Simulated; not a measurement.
# YbIr2Si2: the cost of one run

Computed with an electronic-structure code (DFT PBE+U (U_eff = 6 eV on Yb 4f), scalar-relativistic, plane waves, PAW, unless a step's input says otherwise).

These runs use a low cutoff (300 eV) and a coarse mesh on purpose, to show what cheap settings give: their numbers aren't properties of the material.

## Step 1: The starting structure

It takes space group I4/mmm (No. 139, tetragonal). Conventional cell: a = 4.035 Å, b = 4.035 Å, c = 9.828 Å, α = 90.00°, β = 90.00°, γ = 90.00°. Yb (site symmetry 4/mmm) has 8 Si at 3.12 Å and 8 Ir at 3.18 Å as nearest neighbours. Si (site symmetry 4mm) is surrounded by 4 Ir at 2.35 Å and 1 Si at 2.52 Å and 4 Yb at 3.12 Å. Ir (site symmetry -4m2) has 4 Si at 2.35 Å as nearest neighbours.

Coordinates:

```
CELL_PARAMETERS angstrom
-2.01725 2.01725 4.91400
2.01725 -2.01725 4.91400
2.01725 2.01725 -4.91400
ATOMIC_POSITIONS crystal
Yb 0.00000 0.00000 0.00000
Si 0.37200 0.37200 0.00000
Si 0.62800 0.62800 0.00000
Ir 0.75000 0.25000 0.50000
Ir 0.25000 0.75000 0.50000
```

Starting moments: Yb 1.00; Ir 1.00 μB.

## Step 2: Seeding the open shells on a coarse mesh

input.yaml

```yaml
crystal:
  lattice:
    - [-2.01725, 2.01725, 4.914]
    - [2.01725, -2.01725, 4.914]
    - [2.01725, 2.01725, -4.914]
  atoms:
    - { symbol: Yb, position: [0.0, 0.0, 0.0], spin: 1.0 }
    - { symbol: Si, position: [0.372, 0.372, 0.0] }
    - { symbol: Si, position: [0.628, 0.628, 0.0] }
    - { symbol: Ir, position: [0.75, 0.25, 0.5], spin: 1.0 }
    - { symbol: Ir, position: [0.25, 0.75, 0.5], spin: 1.0 }
basis:
  ecutwfc: 300
  ecutrho_ratio: 4
kpoints:
  mp_grid: { grid: [5, 5, 5] }
hamiltonian:
  xc: pbe
  hubbard: { sites: [{ species: Yb, l: f, u_eff: 6.0 }] }
scf:
  occupations: { method: gaussian, width: 0.05 }
output:
  forces: true
  stress: true
  eigenvalues: true
  populations: true
  hubbard: { sites: [{ species: Yb, l: f }] }
magnetization:
  spin_polarized: true
```

Launch:

```
$ dft run input.yaml --threads 2 --pin off --max-ram 5120MiB --backend cpu --events-out ev --progress --plain --runs-dir out
```

Q: Estimate wall time and peak memory on 2 threads of Intel Xeon Platinum 8488C (Sapphire Rapids), shared host.

About 27 s, with a peak of 0.51 GiB.
